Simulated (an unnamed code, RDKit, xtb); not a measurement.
# C3H10GaN: ranking a sample of isomers

A sample of isomers of C3H10GaN is drawn. Aim: find which of them has the lowest free energy at 298.15 K, then its properties. The sample is small against all isomers, and the most stable one of this formula need not be in it.

The funnel: GFN2-xTB relaxations, single points with a density functional, relaxations at B3LYP/def2-SVP, harmonic vibrations (at GFN2-xTB), and a last energy at a higher level. All values are calculated.

**1. Candidates**

Isomers were taken from a list of plausible structures; this is a sample, not all of them. That gives 5 candidates.

```csv
label,SMILES,spin
c230,C/C=[CH]/[GaH2-][NH3+],singlet
c374,C=[C](C)[GaH2-][NH3+],singlet
c764,C[CH2][GaH][NH]C,singlet
c793,CC[NH][GaH][CH3],singlet
c928,[NH3+][GaH2-][CH]1CC1,singlet
```

Candidates are built by distance geometry, with a force field where one applies, in up to four conformers (letters a to d).

**2. Search with GFN2-xTB**

All 15 starts are relaxed the same way. One of them, c764a (taken from a list of plausible isomers, embedded by distance geometry and UFF), in full:

start.xyz reads:

```xyz
15
c764a
C     -1.399440    -2.032708     1.330143
C     -0.902256    -1.631255     2.675696
C      0.223180     1.212012     0.882151
Ga    -0.284704     0.618612     1.571466
N     -0.275963     1.204694     2.223905
H     -0.515455    -1.949943     0.642820
H     -1.784690    -3.063275     1.327414
H     -2.169916    -1.340973     0.982675
H     -0.085941    -2.310732     3.065650
H     -1.803182    -1.666603     3.402212
H     -2.395815     0.960913     2.615097
H      0.513013     1.299671     2.892918
H      0.771858     2.216154     0.625005
H      0.961438     0.413851     0.748283
H     -0.562022     1.045993     0.140515
```

Run with:

```
$ xtb start.xyz --gfn 2 --opt
```

Standard output (excerpt; [...] marks lines left out):

```text
* xtb version 6.7.1
[...]
          :  # basis functions                  36          :
[...]
          :  # electrons                        30          :
[...]
          :  Hamiltonian                  GFN2-xTB          :
[...]
          :  net charge                          0          :
          :  unpaired electrons                  0          :
[...]
   *** convergence criteria satisfied after 18 iterations ***
[...]
   *** GEOMETRY OPTIMIZATION CONVERGED AFTER 41 ITERATIONS ***
[...]
   *** convergence criteria satisfied after 3 iterations ***
[...]
         ::                     SUMMARY                     ::
         :::::::::::::::::::::::::::::::::::::::::::::::::::::
         :: total energy             -15.606493217803 Eh    ::
         :: gradient norm              0.000633424225 Eh/a0 ::
         :: HOMO-LUMO gap              3.829583888969 eV    ::
         ::.................................................::
         :: SCC energy               -15.793985481053 Eh    ::
         :: -> isotropic ES            0.024140253310 Eh    ::
         :: -> anisotropic ES          0.004621251065 Eh    ::
         :: -> anisotropic XC          0.009229181155 Eh    ::
         :: -> dispersion             -0.007455874120 Eh    ::
         :: repulsion energy           0.187492263250 Eh    ::
         :: add. restraining           0.000000000000 Eh    ::
         :: total charge               0.000000000000 e     ::
         :::::::::::::::::::::::::::::::::::::::::::::::::::::
[...]
        15        2.0000           -0.3533437              -9.6150 (HOMO)
        16                         -0.2126091              -5.7854 (LUMO)
[...]
     #   Z          covCN         q      C6AA      α(0)
     1   6          3.772    -0.090    22.252     6.722
     2   6          3.673    -0.098    22.629     6.817
     3   6          3.703    -0.017    21.024     6.556
     4  31          2.607     0.064   217.140    33.046
     5   7          2.574    -0.297    27.680     7.814
     6   1          0.924     0.044     2.397     2.421
     7   1          0.924     0.037     2.485     2.465
     8   1          0.924     0.051     2.302     2.372
     9   1          0.924     0.053     2.287     2.365
    10   1          0.924     0.050     2.322     2.383
    11   1          0.898    -0.073     4.713     3.397
    12   1          0.860     0.156     1.363     1.829
    13   1          0.924     0.031     2.571     2.507
    14   1          0.924     0.031     2.566     2.505
[...]
     #   Z sym  total        # sym  WBO       # sym  WBO       # sym  WBO
 ---------------------------------------------------------------------------
     1   6      3.997 --     2      1.005     7      0.981     6      0.973
                             8      0.967
     2   6      3.976 --     1      1.005    10      0.934     9      0.931
                             4      0.873    11      0.137
     3   6      3.985 --     5      1.006    14      0.977    13      0.977
                            15      0.963
     4  31      3.169 --     5      1.169     2      0.873    11      0.772
     5   7      3.286 --     4      1.169     3      1.006    12      0.921
     6   1      0.998 --     1      0.973
     7   1      0.995 --     1      0.981
     8   1      0.997 --     1      0.967
     9   1      0.997 --     2      0.931
    10   1      0.997 --     2      0.934
[...]
molecular dipole:
                 x           y           z       tot (Debye)
 q only:        0.131      -0.162       0.240
   full:        0.135      -0.289       0.368       1.237
molecular quadrupole (traceless):
[...]
          | TOTAL ENERGY              -15.606493217803 Eh   |
          | GRADIENT NORM               0.000633424225 Eh/α |
          | HOMO-LUMO GAP               3.829583888969 eV   |
           -------------------------------------------------
[...]
```

**3. Distinct minima at GFN2-xTB**

14 of the 15 relaxations converged; 6 ended on a minimum already found. 8 distinct structures remain:

| label | start | SMILES after | spin | energy (kcal/mol) | note |
| --- | --- | --- | --- | --- | --- |
| c793b | drawn | [CH3][CH2][NH][Ga].[CH4] ‡ | singlet | -21.7 | fell apart |
| c793a | drawn | CC[NH][GaH][CH3] | singlet | 0.0 |  |
| c793c | drawn | CC[NH][GaH][CH3] | singlet | 0.2 |  |
| c764a | drawn | C[CH2][GaH][NH]C | singlet | 6.6 |  |
| c928c | drawn | [NH3+][GaH2-][CH]1CC1 | singlet | 20.3 |  |
| c230c | drawn | C/C=[CH]/[GaH2-][NH3+] | singlet | 23.0 |  |
| c374a | drawn | C=[C](C)[GaH2-][NH3+] | singlet | 24.4 |  |
| c374c | drawn | C=[C](C)[GaH2-][NH3+] | singlet | 26.1 |  |

‡ marks the bonded skeleton alone, with all bonds drawn single: no Lewis structure was assigned that passes a check against the bond lengths.

**4. Screening with a density functional**

A choice of the minima (the low ones first, few conformers of a pattern, up to a cap) and the lowest that fell apart get a single point at r2SCAN-D4/def2-SVP on the tight-binding geometry, and one at HF/STO-3G for comparison. The lowest singlets are also tried as triplets at the same geometry (label ending in t). The first, c793a:

input.yaml reads:

```yaml
crystal:
  periodic: [false, false, false]
  atoms:
    - symbol: C
      position_ang: [-1.260413, -0.465488, -0.463579]
    - symbol: C
      position_ang: [0.196383, -0.794831, -0.744803]
    - symbol: C
      position_ang: [1.919650, 3.513179, -1.566087]
    - symbol: Ga
      position_ang: [0.467317, 2.199943, -1.064047]
    - symbol: "N"
      position_ang: [0.935982, 0.435536, -1.004477]
    - symbol: H
      position_ang: [-1.832187, -1.369993, -0.271955]
    - symbol: H
      position_ang: [-1.683800, 0.056542, -1.324522]
    - symbol: H
      position_ang: [-1.320045, 0.193563, 0.404724]
    - symbol: H
      position_ang: [0.258279, -1.468743, -1.612034]
    - symbol: H
      position_ang: [0.625309, -1.325340, 0.118081]
    - symbol: H
      position_ang: [1.911719, 0.221596, -1.198250]
    - symbol: H
      position_ang: [-1.004157, 2.597166, -0.727850]
    - symbol: H
      position_ang: [1.709795, 3.991759, -2.526361]
    - symbol: H
      position_ang: [2.019563, 4.309280, -0.823942]
    - symbol: H
      position_ang: [2.879953, 2.994933, -1.646248]
basis:
  gaussian: {orbitals: def2-SVP}
hamiltonian: {xc: r2scan, dispersion: d4}
scf: {lower_state_search: off}
```

Run with:

```
$ dft run input.yaml --threads 4 --pin off --max-ram 7830MiB --events-out events.jsonl --progress --plain --runs-dir runs
```

Standard output (excerpt; [...] marks lines left out):

```text
Warning: RAYON_NUM_THREADS=4 ignored (pool sized by the plan → 4); use --threads N
Functional definition: r2SCAN
  name "r2SCAN"
[...]
1581 factors; their error is unknown
[...]
mean field -57129.16556420 eV, -2099.4581109452 hartree, gradient 9.5e-6 eV, S^2 0.000000; 0 other end points of the search recorded, 0 dependent functions left out
reference -57129.16557693 eV, -2099.4581114128 hartree; 33, 33 occupied and 105, 105 virtual orbitals, 1581 factors
Total energy: -57129.24114544 eV, -2099.4608885044 hartree
Checks for a lower state left out: stability, starts, cluster_reference, orbital_swaps, neighbouring_geometries, increment
```

Run time: 1.5 s. Hardware: 4 threads of Arm Neoverse V2, shared host; peak memory 0.19 GiB.

Relative energies in kcal/mol, each column from its lowest structure that stays in one piece:

```csv
label,SMILES,spin,GFN2-xTB,HF/STO-3G,r2SCAN-D4/def2-SVP
c793c,CC[NH][GaH][CH3],singlet,0.2,0.0,0.0
c793a,CC[NH][GaH][CH3],singlet,0.0,1.6,0.7
c764a,C[CH2][GaH][NH]C,singlet,6.6,6.9,6.0
c793b,[CH3][CH2][NH][Ga].[CH4] ‡,singlet,-21.7,45.0,7.2
c230c,C/C=[CH]/[GaH2-][NH3+],singlet,23.0,37.5,15.8
c374a,C=[C](C)[GaH2-][NH3+],singlet,24.4,40.4,17.0
c374c,C=[C](C)[GaH2-][NH3+],singlet,26.1,40.7,19.2
c928c,[NH3+][GaH2-][CH]1CC1,singlet,20.3,36.3,21.4
c793ct,CC[NH][GaH][CH3],triplet,–,–,99.1
c764at,C[CH2][GaH][NH]C,triplet,–,–,103.1
```

‡ marks the bonded skeleton alone, with all bonds drawn single: no Lewis structure was assigned that passes a check against the bond lengths.

**5. Relaxing the best candidates**

4 candidates are relaxed at B3LYP/def2-SVP (chosen among the lowest in one piece, one conformer a pattern). The first, c793c:

input.yaml reads:

```yaml
crystal:
  periodic: [false, false, false]
  atoms:
    - {symbol: C, position_ang: [-1.388592, -0.122227, -0.310255]}
    - {symbol: C, position_ang: [-0.454364, -0.982286, 0.541207]}
    - {symbol: C, position_ang: [2.955217, 0.624528, 1.558648]}
    - {symbol: Ga, position_ang: [2.456782, -0.647726, 0.069241]}
    - {symbol: "N", position_ang: [0.775806, -1.326434, -0.156112]}
    - {symbol: H, position_ang: [-1.687484, -0.662265, -1.206350]}
    - {symbol: H, position_ang: [-2.280675, 0.142875, 0.251996]}
    - {symbol: H, position_ang: [-0.875164, 0.789565, -0.613483]}
    - {symbol: H, position_ang: [-0.179506, -0.427983, 1.446288]}
    - {symbol: H, position_ang: [-0.985662, -1.891916, 0.853172]}
    - {symbol: H, position_ang: [0.573833, -1.910804, -0.962672]}
    - {symbol: H, position_ang: [3.419601, -1.259722, -1.004064]}
    - {symbol: H, position_ang: [3.209407, 0.074926, 2.469057]}
    - {symbol: H, position_ang: [3.814990, 1.243577, 1.291516]}
    - {symbol: H, position_ang: [2.111379, 1.281520, 1.786939]}
basis:
  gaussian:
    orbitals: def2-SVP
hamiltonian:
  xc: {name: B3LYP}
scf:
  lower_state_search: "off"
relax:
  f_tol: 0.006
```

Run with:

```
$ dft run input.yaml --threads 4 --pin off --max-ram 7830MiB --events-out events.jsonl --progress --plain --runs-dir runs
```

Standard output (excerpt; [...] marks lines left out):

```text
Warning: RAYON_NUM_THREADS=4 ignored (pool sized by the plan → 4); use --threads N
[...]
Functional definition: B3LYP
  name "B3LYP"
[...]
1543 factors; integrals over basis functions are off by at most 2.9e-4 eV
[...]
mean field -57133.91539496 eV, -2099.6326640060 hartree, gradient 8.2e-6 eV, S^2 0.000000; 0 other end points of the search recorded, 0 dependent functions left out
[...]
reference -57133.91567653 eV, -2099.6326743537 hartree; 33, 33 occupied and 105, 105 virtual orbitals, 1543 factors
relax step   1: F+E_penalty+E_count = -57133.91539496 eV  Δ(F+E_penalty+E_count) = +0.000e0 eV  max|allowed force component| = 5.503e-1 eV/Å  Δτ_max = 0.0000 Å  (15 SCF iters, accepted)
[...]
relax step   5: F+E_penalty+E_count = -57133.98668955 eV  Δ(F+E_penalty+E_count) = -1.391e-3 eV  max|allowed force component| = 8.549e-2 eV/Å  Δτ_max = 0.0641 Å  (18 SCF iters, accepted)
[...]
Atom 6 at    -2.346295     0.144860     0.206197 Å, force    -0.000055     0.000144     0.000005 eV/Å
Atom 7 at    -0.988719     0.821693    -0.741434 Å, force     0.000102    -0.000035     0.000205 eV/Å
Atom 8 at    -0.163064    -0.241673     1.388188 Å, force    -0.000173     0.000142     0.000002 eV/Å
Atom 9 at    -0.940410    -1.760452     0.947002 Å, force     0.000498     0.000264    -0.000416 eV/Å
Atom 10 at     0.604982    -1.894491    -0.939799 Å, force     0.000232     0.001608    -0.000647 eV/Å
Atom 11 at     3.550497    -1.358043    -0.889239 Å, force    -0.000065     0.000402    -0.000309 eV/Å
Atom 12 at     3.646607     0.069316     2.280841 Å, force    -0.003965     0.002216    -0.004094 eV/Å
Atom 13 at     3.424775     1.438281     1.173276 Å, force    -0.002953    -0.004428     0.002853 eV/Å
Atom 14 at     2.042694     0.843379     2.137264 Å, force     0.004457    -0.001035    -0.002730 eV/Å
Dipole moment:    -0.155772     0.010240     0.046283 e Å
Checks for a lower state left out: stability, starts, cluster_reference, orbital_swaps, neighbouring_geometries, increment
```

Wall time 33 s (4 threads of Arm Neoverse V2, shared host); peak memory 0.36 GiB.

Energy change by step (eV): 0.0000, -0.0614, -0.0681, -0.0699, -0.0713, -0.0721, -0.0728, -0.0735, -0.0739, -0.0744, -0.0748, -0.0750, -0.0751, -0.0751, -0.0752, -0.0751, -0.0752, -0.0752, -0.0752.

After the run. Bond lengths: C1–C2 1.531 Å, C3–Ga4 1.978 Å, C2–N5 1.452 Å, Ga4–N5 1.834 Å, C1–H6 1.103 Å, C1–H7 1.103 Å, C1–H8 1.102 Å, C2–H9 1.103 Å, C2–H10 1.109 Å, N5–H11 1.018 Å, Ga4–H12 1.571 Å, C3–H13 1.102 Å, C3–H14 1.102 Å, C3–H15 1.101 Å. Some angles: C1–C2–N5 113.7°, C3–Ga4–N5 119.9°, C2–N5–Ga4 130.1°, C1–C2–H9 109.2°, C1–C2–H10 108.7°, N5–C2–H9 108.6°, N5–C2–H10 110.7°, C2–C1–H6 111.0°, C2–C1–H7 111.2°, C2–C1–H8 110.9°.

**6. After refinement**

| label | spin | r2SCAN-D4/def2-SVP (kcal/mol) | B3LYP/def2-SVP, relaxed (kcal/mol) | time |
| --- | --- | --- | --- | --- |
| c793c | singlet | 0.0 | 0.0 | 33 s |
| c764a | singlet | 6.0 | 5.6 | 34 s |
| c230c | singlet | 15.8 | 15.6 | 22 s |
| c374a | singlet | 17.0 | 17.6 | 32 s |

c793c: Bond lengths: C1–C2 1.531 Å, C3–Ga4 1.978 Å, C2–N5 1.452 Å, Ga4–N5 1.834 Å, C1–H6 1.103 Å, C1–H7 1.103 Å, C1–H8 1.102 Å, C2–H9 1.103 Å, C2–H10 1.109 Å, N5–H11 1.018 Å, Ga4–H12 1.571 Å, C3–H13 1.102 Å, C3–H14 1.102 Å, C3–H15 1.101 Å. Some angles: C1–C2–N5 113.7°, C3–Ga4–N5 119.9°, C2–N5–Ga4 130.1°, C1–C2–H9 109.2°, C1–C2–H10 108.7°, N5–C2–H9 108.6°, N5–C2–H10 110.7°, C2–C1–H6 111.0°, C2–C1–H7 111.2°, C2–C1–H8 110.9°.

c764a: Bond lengths: C1–C2 1.536 Å, C2–Ga4 1.990 Å, C3–N5 1.450 Å, Ga4–N5 1.833 Å, C1–H6 1.103 Å, C1–H7 1.104 Å, C1–H8 1.103 Å, C2–H9 1.104 Å, C2–H10 1.106 Å, Ga4–H11 1.574 Å, N5–H12 1.017 Å, C3–H13 1.108 Å, C3–H14 1.108 Å, C3–H15 1.102 Å. Some angles: C1–C2–Ga4 115.1°, C2–Ga4–N5 118.4°, C3–N5–Ga4 128.7°, C1–C2–H9 110.7°, C1–C2–H10 109.9°, Ga4–C2–H9 108.4°, Ga4–C2–H10 106.6°, C2–C1–H6 111.9°, C2–C1–H7 111.9°, C2–C1–H8 111.8°.

c230c: Bond lengths: C1–C2 1.505 Å, C2–C3 1.346 Å, C3–Ga4 1.986 Å, Ga4–N5 2.196 Å, C1–H6 1.105 Å, C1–H7 1.102 Å, C1–H8 1.105 Å, C2–H9 1.101 Å, C3–H10 1.103 Å, Ga4–H11 1.587 Å, Ga4–H12 1.588 Å, N5–H13 1.022 Å, N5–H14 1.022 Å, N5–H15 1.022 Å. Some angles: C1–C2–C3 126.5°, C2–C3–Ga4 123.6°, C3–Ga4–N5 99.6°, C1–C2–H9 114.6°, C3–C2–H9 118.9°, C2–C1–H6 111.4°, C2–C1–H7 111.8°, C2–C1–H8 111.1°, C2–C3–H10 115.9°, Ga4–C3–H10 120.4°.

c374a: Bond lengths: C1–C2 1.344 Å, C2–C3 1.512 Å, C2–Ga4 2.004 Å, Ga4–N5 2.194 Å, C1–H6 1.096 Å, C1–H7 1.101 Å, C3–H8 1.106 Å, C3–H9 1.105 Å, C3–H10 1.104 Å, Ga4–H11 1.586 Å, Ga4–H12 1.588 Å, N5–H13 1.022 Å, N5–H14 1.022 Å, N5–H15 1.022 Å. Some angles: C1–C2–C3 120.6°, C1–C2–Ga4 119.1°, C3–C2–Ga4 120.4°, C2–Ga4–N5 98.8°, C2–C1–H6 122.2°, C2–C1–H7 122.2°, C2–C3–H8 111.8°, C2–C3–H9 112.7°, C2–C3–H10 111.0°, C2–Ga4–H11 116.2°.

**7. Harmonic analysis of the finalists**

The lowest few in one piece go on as finalists (c374a drops out). In this search the thermal terms come from GFN2-xTB at its own nearest minimum. The first, c793c:

start.xyz reads:

```xyz
15
c793c
C     -1.432830    -0.110721    -0.356764
C     -0.434307    -0.869471     0.522213
C      2.937933     0.535055     1.576381
Ga     2.516589    -0.721642     0.108374
N      0.783148    -1.251247    -0.171442
H     -1.736030    -0.719215    -1.225930
H     -2.346295     0.144860     0.206197
H     -0.988719     0.821693    -0.741434
H     -0.163064    -0.241673     1.388188
H     -0.940410    -1.760452     0.947002
H      0.604982    -1.894491    -0.939799
H      3.550497    -1.358043    -0.889239
H      3.646607     0.069316     2.280841
H      3.424775     1.438281     1.173276
H      2.042694     0.843379     2.137264
```

Run with:

```
$ xtb start.xyz --gfn 2 --ohess tight
```

Standard output (excerpt; [...] marks lines left out):

```text
* xtb version 6.7.1
[...]
          :  # basis functions                  36          :
[...]
          :  # electrons                        30          :
[...]
          :  Hamiltonian                  GFN2-xTB          :
[...]
          :  net charge                          0          :
          :  unpaired electrons                  0          :
[...]
   *** convergence criteria satisfied after 11 iterations ***
[...]
   *** GEOMETRY OPTIMIZATION CONVERGED AFTER 21 ITERATIONS ***
[...]
   *** convergence criteria satisfied after 3 iterations ***
[...]
         ::                     SUMMARY                     ::
         :::::::::::::::::::::::::::::::::::::::::::::::::::::
         :: total energy             -15.616596093844 Eh    ::
         :: gradient norm              0.000078889954 Eh/a0 ::
         :: HOMO-LUMO gap              3.976987169512 eV    ::
         ::.................................................::
         :: SCC energy               -15.807206152430 Eh    ::
         :: -> isotropic ES            0.025174744017 Eh    ::
         :: -> anisotropic ES          0.004073490216 Eh    ::
         :: -> anisotropic XC          0.009200288057 Eh    ::
         :: -> dispersion             -0.007798085896 Eh    ::
         :: repulsion energy           0.190610058585 Eh    ::
         :: add. restraining           0.000000000000 Eh    ::
         :: total charge              -0.000000000000 e     ::
         :::::::::::::::::::::::::::::::::::::::::::::::::::::
[...]
        15        2.0000           -0.3569893              -9.7142 (HOMO)
        16                         -0.2108376              -5.7372 (LUMO)
[...]
molecular dipole:
                 x           y           z       tot (Debye)
 q only:       -0.321       0.300       0.294
   full:       -0.220       0.373       0.307       1.349
molecular quadrupole (traceless):
[...]
          | TOTAL ENERGY              -15.616596093845 Eh   |
          | TOTAL ENTHALPY            -15.488205953196 Eh   |
          | TOTAL FREE ENERGY         -15.530776977395 Eh   |
          | GRADIENT NORM               0.000078909252 Eh/α |
[...]
```

**8. Zero-point energy and free-energy terms**

As xtb prints them, at 298.15 K, with its own treatment of low modes:

| label | SMILES | spin | lowest mode (cm⁻¹) | zero-point (kcal/mol) | G − E (kcal/mol) |
| --- | --- | --- | --- | --- | --- |
| c793c | CC[NH][GaH][CH3] | singlet | 27i | 74.7 | 53.9 |
| c764a | C[CH2][GaH][NH]C | singlet | 25 | 74.9 | 53.4 |
| c230c | C/C=[CH]/[GaH2-][NH3+] | singlet | 38 | 72.5 | 50.7 |

c793c keeps an imaginary mode, a small one that points to a nearly free motion; the harmonic terms are rough for it.

**9. Energies at the top level**

Single points at CCSD(T)/def2-SVP + MP2/def2-TZVPP - MP2/def2-SVP on the refined geometries decide the order.

c793c, CCSD(T)/def2-SVP:

input.yaml reads:

```yaml
basis:
  gaussian:
    orbitals: def2-SVP
crystal:
  periodic: [false, false, false]
  atoms:
    - symbol: C
      position_ang: [-1.432830, -0.110721, -0.356764]
    - symbol: C
      position_ang: [-0.434307, -0.869471, 0.522213]
    - symbol: C
      position_ang: [2.937933, 0.535055, 1.576381]
    - symbol: Ga
      position_ang: [2.516589, -0.721642, 0.108374]
    - symbol: N
      position_ang: [0.783148, -1.251247, -0.171442]
    - symbol: H
      position_ang: [-1.736030, -0.719215, -1.225930]
    - symbol: H
      position_ang: [-2.346295, 0.144860, 0.206197]
    - symbol: H
      position_ang: [-0.988719, 0.821693, -0.741434]
    - symbol: H
      position_ang: [-0.163064, -0.241673, 1.388188]
    - symbol: H
      position_ang: [-0.940410, -1.760452, 0.947002]
    - symbol: H
      position_ang: [0.604982, -1.894491, -0.939799]
    - symbol: H
      position_ang: [3.550497, -1.358043, -0.889239]
    - symbol: H
      position_ang: [3.646607, 0.069316, 2.280841]
    - symbol: H
      position_ang: [3.424775, 1.438281, 1.173276]
    - symbol: H
      position_ang: [2.042694, 0.843379, 2.137264]
correlation:
  method: ccsd_t
  frozen_orbitals: {"N": 1, Ga: 9, H: 0, C: 1}
```

Run with:

```
$ dft run input.yaml --threads 4 --pin off --max-ram 7830MiB --events-out events.jsonl --progress --plain --runs-dir runs
```

Standard output (excerpt; [...] marks lines left out):

```text
Warning: RAYON_NUM_THREADS=4 ignored (pool sized by the plan → 4); use --threads N
Functional definition: HF
  name "HF"
[...]
1425 factors; integrals over basis functions are off by at most 1.1e-3 eV
[...]
mean field -57055.72486601 eV, -2096.7592150667 hartree, gradient 9.3e-7 eV, S^2 0.000000; 0 other end points of the search recorded, 0 dependent functions left out
13 core orbitals not correlated: weight in the atoms' cores, before any rotation towards them, 1.000 or more for the frozen orbitals, at most 0.000 for the correlated occupied ones
reference -57055.72486601 eV, -2096.7592150667 hartree; 20, 20 occupied and 105, 105 virtual orbitals, 1425 factors
second order -22.51841944 eV of doubles, -0.00000000 eV of singles
cycle   1  -23.03597896 eV  change   -5.2e-1 eV  update   1.2e-1
[...]
cycle   9  -23.87384749 eV  change   -4.9e-6 eV  update   2.8e-5
perturbative correction -0.73812376 eV, -0.0271255477 hartree
Total energy: -57080.33683726 eV, -2097.6636883274 hartree
```

Wall time 17 s (4 threads of Arm Neoverse V2, shared host); peak memory 1.1 GiB.

[end of part 1 of 2]
